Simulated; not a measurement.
# Zr3TiO8: the cell at several levels of theory

How does the equilibrium cell of Zr3TiO8, tetragonal host depend on the functional? It is relaxed with PBE, r2SCAN and PBEsol. This is a trial cell built on a prototype, not taken from a measured structure, and it needn't be the compound's ground state.

The runs shown are made with an electronic-structure code. PAW datasets, plane waves, zero pressure. These are computed values for a spin-unpolarised cell that may be hypothetical; none is a measurement.

## Step 1: Starting point

This is the cell as the run starts from it, not yet at rest; its lengths are not the crystal's.

It is orthorhombic, Pmm2 (No. 25); a = 3.522 Å, b = 7.043 Å, c = 5.119 Å in the conventional setting, 10.58 Å³ an atom. Zr has 4 O at 2.03 Å; O has 2 Zr at 2.03 Å; O has 1 Zr at 2.03 Å and 1 Ti at 2.03 Å.

Structure file:

Space group Pmm2 (No. 25). a = 3.522 Å, b = 7.043 Å, c = 5.119 Å, α = 90.00°, β = 90.00°, γ = 90.00°
```csv
atom,site,symmetry,x,y,z
Zr,2h,m..,0.5000,0.2500,0.5000
Zr,1a,mm2,0.0000,0.0000,0.0000
O,1c,mm2,0.5000,0.0000,0.3028
O,2g,m..,0.0000,0.2500,0.1972
O,2g,m..,0.0000,0.2500,0.6972
O,1c,mm2,0.5000,0.0000,0.8028
Ti,1b,mm2,0.0000,0.5000,0.0000
O,1d,mm2,0.5000,0.5000,0.3028
O,1d,mm2,0.5000,0.5000,0.8028
```

## Step 2: Relaxation with PBE

File input.yaml:

```yaml
crystal:
  lattice:
    - [3.5216305, 0.0, 0.0]
    - [0.0, 7.04326099, 0.0]
    - [0.0, 0.0, 5.11896717]
  atoms:
    - { symbol: Zr, position: [0.5, 0.25, 0.5] }
    - { symbol: Zr, position: [0.0, 0.0, 0.0] }
    - { symbol: O, position: [0.5, 0.0, 0.30279212] }
    - { symbol: O, position: [0.0, 0.25, 0.19720788] }
    - { symbol: O, position: [0.0, 0.25, 0.69720788] }
    - { symbol: O, position: [0.5, 0.0, 0.80279212] }
    - { symbol: Zr, position: [0.5, 0.75, 0.5] }
    - { symbol: Ti, position: [0.0, 0.5, 0.0] }
    - { symbol: O, position: [0.5, 0.5, 0.30279212] }
    - { symbol: O, position: [0.0, 0.75, 0.19720788] }
    - { symbol: O, position: [0.0, 0.75, 0.69720788] }
    - { symbol: O, position: [0.5, 0.5, 0.80279212] }
kpoints:
  mp_grid: { grid: [6, 4, 4] }
hamiltonian:
  xc: pbe
scf:
  occupations: { method: fermi_dirac, width: 0.02 }
relax:
  f_tol: 0.005
  cell: {}
```

The program printed:

```text
Engine: dft, x86_64-unknown-linux-gnu
Pseudopotentials: kind: paw
Pseudopotential: Zr, paw, valence charge 12, recommended cutoff 420 eV (normal), Zr.paw
Pseudopotential: O, paw, valence charge 6, recommended cutoff 420 eV (normal), O.paw
Pseudopotential: Ti, paw, valence charge 12, recommended cutoff 420 eV (normal), Ti.paw
Functional definition: PBE
  parameter kappa = 0.804
  parameter beta = 0.06672455060314922
  exchange = pbe_x(kappa = kappa, mu = beta*pi^2/3)
  correlation = pbe_c(beta = beta)
Crystal: 12 atoms, lattice volume = 126.970 Å³
Basis set: ecut = 420 eV, 2501 PW (Γ), exchange–correlation on 48×96×72 points (8 copies of the dense FFT grid, shifted against one another)
Bands: 60, of which v1, the nominal top of the filled ones, is band 48 counted from 1 (47 counted from 0)
Symmetry: 4 space group operations
Space group: Pmm2 (ITA 25), of the structure as read, at distance tolerance 5.0e-5 Å
k-points: 36 of 96 (time reversal used)
Non-local potential: Zr, projectors of the file, l = 0: 3, l = 1: 2, l = 2: 2, l = 3: 2
Non-local potential: O, projectors of the file, l = 0: 2, l = 1: 2, l = 2: 1
Non-local potential: Ti, projectors of the file, l = 0: 3, l = 1: 2, l = 2: 3, l = 3: 1
PAW form: soft (Blöchl's): semilocal exchange-correlation on the pseudo side does not see the compensation charge
PAW one-centre angular grid: Zr, 590 points (default); XC on 64 Gauss nodes
PAW one-centre angular grid: O, 110 points (default); XC on 64 Gauss nodes
PAW one-centre angular grid: Ti, 590 points (default); XC on 64 Gauss nodes
Initial density: superposition of atomic densities (neutral atoms: chi_scale 0, normalization atom), corrected by the library's trained network
Initial wavefunctions: pseudopotential atomic-orbital guess
Functional: x = pbe(κ = 0.804, μ = 0.2195149727645171), c = pbe(β = 0.06672455060314922)
SCF iter   1: F=—  HF=-19609.189842 eV  |F-HF|=—  |Δ(HF+E_count)|=         —  Δρ=4.36e-3  dr2=1.66e-2  ethr=1.77e-3  ⟨swp⟩=5.5  Hψ=8209  notcnv=0  defer=36
preconditioner: auto → Resta (q_TF=auto, 2.604 Å⁻¹)  ε∞=5.0  [insulator: Δε(μ)=2.360 eV  Ē_g=14.899 eV  σ=0.020 eV  W_gap=1.00  n_scr=38 (ndim 8)  ℏωp=29.8 eV  f_vac=0.016  D(μ)=0.00/eV (n_scr^D=0)  ε∞_Penn≈5.0]
SCF iter   2: F=—  HF=-19609.189524 eV  |F-HF|=—  |Δ(HF+E_count)|=   3.17e-4  Δρ=2.84e-3  dr2=6.98e-3  ethr=1.73e-5  ⟨swp⟩=2.1  Hψ=4339  notcnv=0  defer=248
SCF iter   3: F=—  HF=-19609.189399 eV  |F-HF|=—  |Δ(HF+E_count)|=   1.26e-4  Δρ=1.45e-3  dr2=1.45e-3  ethr=7.27e-6  ⟨swp⟩=2.0  Hψ=2900  notcnv=0  defer=248
SCF iter   4: F=—  HF=-19609.189840 eV  |F-HF|=—  |Δ(HF+E_count)|=   4.41e-4  Δρ=5.82e-4  dr2=3.12e-4  ethr=1.51e-6  ⟨swp⟩=2.4  Hψ=2874  notcnv=0  defer=248
SCF iter   5: F=—  HF=-19609.189549 eV  |F-HF|=—  |Δ(HF+E_count)|=   2.91e-4  Δρ=1.40e-4  dr2=3.24e-5  ethr=3.25e-7  ⟨swp⟩=2.0  Hψ=2773  notcnv=0  defer=248
SCF iter   6: F=—  HF=-19609.189449 eV  |F-HF|=—  |Δ(HF+E_count)|=   9.98e-5  Δρ=5.24e-5  dr2=4.42e-6  ethr=3.38e-8  ⟨swp⟩=2.0  Hψ=3434  notcnv=0  defer=248
SCF iter   7: F=—  HF=-19609.189449 eV  |F-HF|=—  |Δ(HF+E_count)|=   5.31e-7  Δρ=2.16e-5  dr2=6.48e-7  ethr=4.60e-9  ⟨swp⟩=2.0  Hψ=2914  notcnv=0  defer=248
SCF iter   8: F=—  HF=-19609.189450 eV  |F-HF|=—  |Δ(HF+E_count)|=   3.38e-7  Δρ=1.18e-5  dr2=1.70e-7  ethr=6.75e-10  ⟨swp⟩=2.0  Hψ=2917  notcnv=0  defer=248
SCF iter   9: F=-19609.189450 eV  HF=-19609.189450 eV  |F-HF|=3.39e-9  |Δ(HF+E_count)|=   1.32e-8  Δρ=4.59e-6  dr2=2.25e-8  ethr=1.04e-10  ⟨swp⟩=4.0  Hψ=6660  notcnv=0
SCF 1 converged in 9 iterations: F = -19609.189450 eV  dr2 = 2.25e-8
relax step   1: F+E_penalty+E_count = -19609.18944961 eV  Δ(F+E_penalty+E_count) = +0.000e0 eV  max|allowed force component| = 1.778e0 eV/Å  Δτ_max = 0.0000 Å  P = +11.530 GPa  Ω = 126.970 Å³  (9 SCF iters, dr2 threshold 1.00e-7 eV, accepted)
[... from here on, the SCF cycles and remarks between the steps are left out ...]
relax step   2: F+E_penalty+E_count = -19609.61439356 eV  Δ(F+E_penalty+E_count) = -4.249e-1 eV  max|allowed force component| = 8.784e-1 eV/Å  Δτ_max = 0.1223 Å  P = -2.284 GPa  Ω = 133.724 Å³  energy of the carried Pulay correction = -3.316e-2 eV  (9 SCF iters, dr2 threshold 1.20e-6 eV, accepted)
relax step   3: F+E_penalty+E_count = -19609.67443759 eV  Δ(F+E_penalty+E_count) = -6.004e-2 eV  max|allowed force component| = 5.649e-1 eV/Å  Δτ_max = 0.0454 Å  P = -0.977 GPa  Ω = 133.357 Å³  energy of the carried Pulay correction = -3.140e-2 eV  (6 SCF iters, dr2 threshold 1.20e-6 eV, accepted)
relax step   4: F+E_penalty+E_count = -19609.72882182 eV  Δ(F+E_penalty+E_count) = -5.438e-2 eV  max|allowed force component| = 2.462e-1 eV/Å  Δτ_max = 0.0786 Å  P = +0.879 GPa  Ω = 133.196 Å³  energy of the carried Pulay correction = -3.063e-2 eV  (7 SCF iters, dr2 threshold 1.20e-6 eV, accepted)
relax step   5: F+E_penalty+E_count = -19609.74162232 eV  Δ(F+E_penalty+E_count) = -1.280e-2 eV  max|allowed force component| = 1.068e-1 eV/Å  Δτ_max = 0.0421 Å  P = +0.280 GPa  Ω = 134.348 Å³  energy of the carried Pulay correction = -3.614e-2 eV  (7 SCF iters, dr2 threshold 1.20e-6 eV, accepted)
relax step   6: F+E_penalty+E_count = -19609.73260016 eV  Δ(F+E_penalty+E_count) = +9.022e-3 eV  max|allowed force component| = 4.073e-1 eV/Å  Δτ_max = 0.0416 Å  P = -0.362 GPa  Ω = 134.851 Å³  energy of the carried Pulay correction = -3.852e-2 eV  (8 SCF iters, dr2 threshold 7.13e-7 eV, rejected (line search))
relax step   7: F+E_penalty+E_count = -19609.74441820 eV  Δ(F+E_penalty+E_count) = -2.796e-3 eV  max|allowed force component| = 5.354e-2 eV/Å  Δτ_max = 0.0208 Å  P = +0.134 GPa  Ω = 134.560 Å³  energy of the carried Pulay correction = -3.714e-2 eV  (12 SCF iters, accepted)
relax step   8: F+E_penalty+E_count = -19609.74455512 eV  Δ(F+E_penalty+E_count) = -1.369e-4 eV  max|allowed force component| = 8.815e-3 eV/Å  Δτ_max = 0.0201 Å  P = +0.010 GPa  Ω = 134.794 Å³  energy of the carried Pulay correction = -3.825e-2 eV  (7 SCF iters, dr2 threshold 2.14e-7 eV, accepted)
relax step   9: F+E_penalty+E_count = -19609.74452777 eV  Δ(F+E_penalty+E_count) = +2.734e-5 eV  max|allowed force component| = 2.239e-3 eV/Å  Δτ_max = 0.0014 Å  P = +0.002 GPa  Ω = 134.803 Å³  energy of the carried Pulay correction = -3.830e-2 eV  (6 SCF iters, dr2 threshold 4.86e-9 eV, accepted)
relax step  10: F+E_penalty+E_count = -19609.80042032 eV  Δ(F+E_penalty+E_count) = -5.589e-2 eV  max|allowed force component| = 3.794e-3 eV/Å  Δτ_max = 0.0000 Å  P = +0.656 GPa  Ω = 134.803 Å³  stress off target by 8.93e-1 GPa  SCF on the basis re-selected at this cell (its energy is not comparable with the rows above)  (9 SCF iters)
relax step  11: F+E_penalty+E_count = -19609.79865276 eV  Δ(F+E_penalty+E_count) = +1.768e-3 eV  max|allowed force component| = 3.341e-2 eV/Å  Δτ_max = 0.0094 Å  P = -0.103 GPa  Ω = 135.533 Å³  energy of the carried Pulay correction = -3.460e-3 eV  (6 SCF iters, dr2 threshold 1.20e-6 eV, accepted)
relax step  12: F+E_penalty+E_count = -19609.79861060 eV  Δ(F+E_penalty+E_count) = +4.216e-5 eV  max|allowed force component| = 2.548e-2 eV/Å  Δτ_max = 0.0040 Å  P = -0.079 GPa  Ω = 135.541 Å³  energy of the carried Pulay correction = -3.495e-3 eV  (6 SCF iters, dr2 threshold 8.48e-8 eV, rejected (line search))
relax step  13: F+E_penalty+E_count = -19609.79881113 eV  Δ(F+E_penalty+E_count) = -1.584e-4 eV  max|allowed force component| = 1.396e-2 eV/Å  Δτ_max = 0.0020 Å  P = -0.013 GPa  Ω = 135.522 Å³  energy of the carried Pulay correction = -3.407e-3 eV  (9 SCF iters, accepted)
relax step  14: F+E_penalty+E_count = -19609.79888134 eV  Δ(F+E_penalty+E_count) = -7.021e-5 eV  max|allowed force component| = 8.207e-3 eV/Å  Δτ_max = 0.0008 Å  P = +0.007 GPa  Ω = 135.512 Å³  energy of the carried Pulay correction = -3.359e-3 eV  (6 SCF iters, dr2 threshold 1.22e-8 eV, accepted)
relax step  15: F+E_penalty+E_count = -19609.79885276 eV  Δ(F+E_penalty+E_count) = +2.857e-5 eV  max|allowed force component| = 2.879e-3 eV/Å  Δτ_max = 0.0011 Å  P = +0.000 GPa  Ω = 135.520 Å³  energy of the carried Pulay correction = -3.400e-3 eV  (7 SCF iters, dr2 threshold 4.21e-9 eV, accepted)
relax step  16: F+E_penalty+E_count = -19609.80212329 eV  Δ(F+E_penalty+E_count) = -3.271e-3 eV  max|allowed force component| = 2.871e-3 eV/Å  Δτ_max = 0.0000 Å  P = +0.018 GPa  Ω = 135.520 Å³  stress off target by 3.42e-2 GPa  SCF on the basis re-selected at this cell (its energy is not comparable with the rows above)  (6 SCF iters)
basis re-selected at this cell: Δ(F+E_penalty+E_count) = -3.271e-3 eV, ΔP = +0.017 GPa vs the last step (what re-selecting the basis moved, of the pressure what is left beyond the Pulay correction that the steps carried, after the strain that the cell walked since its last selection, with what the two solves' SCF thresholds leave and, on support functions, any second-order correction that the steps lacked; it is no measure of the basis error at this ecutwfc). This SCF's stress stands 3.42e-2 GPa from its target on what of the cell is left free (relax.cell.stress_tol is 5.00e-2 GPa) and its largest allowed force component is 2.87e-3 eV/Å (relax.f_tol is 5.00e-3 eV/Å): within both
SCF converged after 6 iterations
Free energy (F): -19609.802123 eV
Harris-Foulkes:  -19609.802123 eV  (|F-HF|=1.16e-10)
Internal energy: -19609.802123 eV  (E = F + TS)
E sigma→0 (E₀):  -19609.802123 eV
Fermi energy:    11.806823 eV
--- Per-component energies (eV) ---
  E_band       = -434.587604
  E_kinetic    = 2681.080915
  E_local      = -5087.147838  (includes V_loc(G=0)·N_el)
  E_nonlocal   = 613.806713
  E_hartree    = 1751.640159
  E_xc         = -1180.412317
  E_vxc        = -1457.938899  (∫ρ·V_xc dr)
  E_paw        = -11167.420004  (= ΣΔE_a)
  E_vpaw       = -687.689289  (= ΣTr[D̂ρ^β])
  E_aug_tail   = 0.020148  (compensation charges beyond the density's cutoff)
  E_ewald      = -7221.369899
  E_smearing   = -0.000000  (= −TS)
  E_closure    = -0.000000  (closes the sum)
  Σ components = -19609.802123   (vs F -19609.802123, Δ=0.00e0)
--- Forces (eV/Å), atoms counted from 1 ---
  atom   1  Zr    -0.00000000     0.00045825    -0.00126049
  atom   2  Zr     0.00000000     0.00000000     0.00262240
  atom   3  O      0.00000000     0.00000000     0.00005271
  atom   4  O     -0.00000000    -0.00172707    -0.00000130
  atom   5  O      0.00000000    -0.00070263     0.00010097
  atom   6  O      0.00000000     0.00000000     0.00157133
  atom   7  Zr    -0.00000000    -0.00045825    -0.00126049
  atom   8  Ti     0.00000000     0.00000000    -0.00287061
  atom   9  O      0.00000000     0.00000000     0.00076993
  atom  10  O     -0.00000000     0.00172707    -0.00000130
  atom  11  O      0.00000000     0.00070263     0.00010097
  atom  12  O      0.00000000     0.00000000     0.00018024
  max |Σ_I F_I| component: 4.38e-6 eV/Å
--- Stress (GPa, compression-positive) ---
        0.006634       0.000000       0.000000
        0.000000       0.012105       0.000000
        0.000000       0.000000       0.034224
  P = ⅓ Tr σ = 0.0177 GPa (0.177 kbar)
--- Band table (eV; the first three rows and the last of 36) ---
  k-point 0: bands = ["-46.2470", "-37.3516", "-37.0336", "-37.0156", "-22.5254", "-22.4740", "-22.3686", "-15.6964", "-15.5608", "-15.4886", "-15.3258", "-15.2193", "-15.1798", "-15.0349", "-15.0216", "-15.0095", "-7.2502", "-6.2016", "-6.1417", "-5.8498", "-5.6697", "-5.5510", "-5.5192", "-5.1422", "5.6205", "5.7777", "5.8507", "6.0095", "6.1911", "6.3408", "7.2948", "7.3757", "7.3873", "7.4329", "7.8984", "8.0048", "8.1319", "8.2896", "8.6941", "8.7550", "8.8175", "9.0219", "9.0486", "9.8322", "10.0517", "10.1853", "10.2405", "10.3084", "13.2614", "13.4764", "14.3947", "14.5761", "14.7928", "15.2835", "15.2906", "15.5044", "15.5476", "15.7846", "15.9308", "16.7523"]
[... 3 lines left out ...]
--- Relaxed structure (14 steps of the walk, 12 accepted, 2 SCFs on fresh bases) ---
  F+E_penalty+E_count = -19609.80212329 eV   max|allowed force component| = 2.871e-3 eV/Å   (the final SCF, on the basis selected at the relaxed cell)
  cell:  # Å, volume = 135.5201 Å³
    - [3.567020709163365, 0.0, 0.0]
    - [0.0, 7.15089897487981, 0.0]
    - [0.0, 0.0, 5.312970265951142]
  atoms:
    - { symbol: Zr, position: [0.5000000000000001, 0.24866652976249567, 0.4989125742452144] }
    - { symbol: Zr, position: [-2.1362729125791707e-36, -9.877475717558665e-20, -0.009521148973778105] }
    - { symbol: O, position: [0.5000000000000001, -9.877475717558665e-20, 0.2934950550083619] }
    - { symbol: O, position: [2.9907820776108386e-36, 0.2622087167747691, 0.17561781100956364] }
    - { symbol: O, position: [4.699800407674175e-36, 0.24817431271229157, 0.6865743813047755] }
    - { symbol: O, position: [0.5000000000000001, -9.877475717558665e-20, 0.7978529595229006] }
    - { symbol: Zr, position: [0.5000000000000001, 0.7513334702375047, 0.4989125742452144] }
    - { symbol: Ti, position: [-2.1362729125791707e-36, 0.5000000000000001, 0.009695075993435004] }
    - { symbol: O, position: [0.5000000000000001, 0.5000000000000001, 0.33477766677352794] }
    - { symbol: O, position: [4.699800407674175e-36, 0.737791283225231, 0.17561781100956364] }
    - { symbol: O, position: [4.699800407674175e-36, 0.7518256872877089, 0.6865743813047755] }
    - { symbol: O, position: [0.5000000000000001, 0.5000000000000001, 0.851490858556446] }
```

It took 90 s on 1 × NVIDIA H100 80GB HBM3 with 2 threads of AMD EPYC 7R13 (Zen 3), shared host; peak host memory 1.2 GiB.

The path of the relaxation:

| step | energy change (meV/atom) | largest force (eV/Å) | pressure (GPa) | volume (Å³/atom) |
| --- | --- | --- | --- | --- |
| 1 | 0.0 | 1.7782 | 11.53 | 10.581 |
| 2 | -35.4 | 0.8784 | -2.28 | 11.144 |
| 3 | -40.4 | 0.5649 | -0.98 | 11.113 |
| 4 | -44.9 | 0.2462 | 0.88 | 11.100 |
| 5 | -46.0 | 0.1068 | 0.28 | 11.196 |
| 6* | -45.3 | 0.4073 | -0.36 | 11.238 |
| 7 | -46.2 | 0.0535 | 0.13 | 11.213 |
| 8 | -46.3 | 0.0088 | 0.01 | 11.233 |
| 9 | -46.3 | 0.0022 | 0.00 | 11.234 |
| 10 | -50.9 | 0.0038 | 0.66 | 11.234 |
| 11 | -50.8 | 0.0334 | -0.10 | 11.294 |
| 12* | -50.8 | 0.0255 | -0.08 | 11.295 |
| 13 | -50.8 | 0.0140 | -0.01 | 11.294 |
| 14 | -50.8 | 0.0082 | 0.01 | 11.293 |
| 15 | -50.8 | 0.0029 | 0.00 | 11.293 |
| 16 | -51.1 | 0.0029 | 0.02 | 11.293 |

A star marks a trial step that the optimiser took back.

Steps 10, 16 solve the same cell on a plane-wave basis chosen anew, so the energy can jump there without a move.

The table lists every geometry solved, with passes on a fresh basis, whose energies don't compare exactly with the rows above.

|  | before | after | change |
| --- | --- | --- | --- |
| a (Å) | 3.522 | 3.567 | +1.29 % |
| b (Å) | 7.043 | 7.151 | +1.53 % |
| c (Å) | 5.119 | 5.313 | +3.79 % |
| volume (Å³/atom) | 10.581 | 11.293 | +6.73 % |
| shortest distance (Å) | 2.030 | 1.915 | -5.63 % |
| space group | Pmm2 | Pmm2 | same |

(Continued in part 2 of 3.)
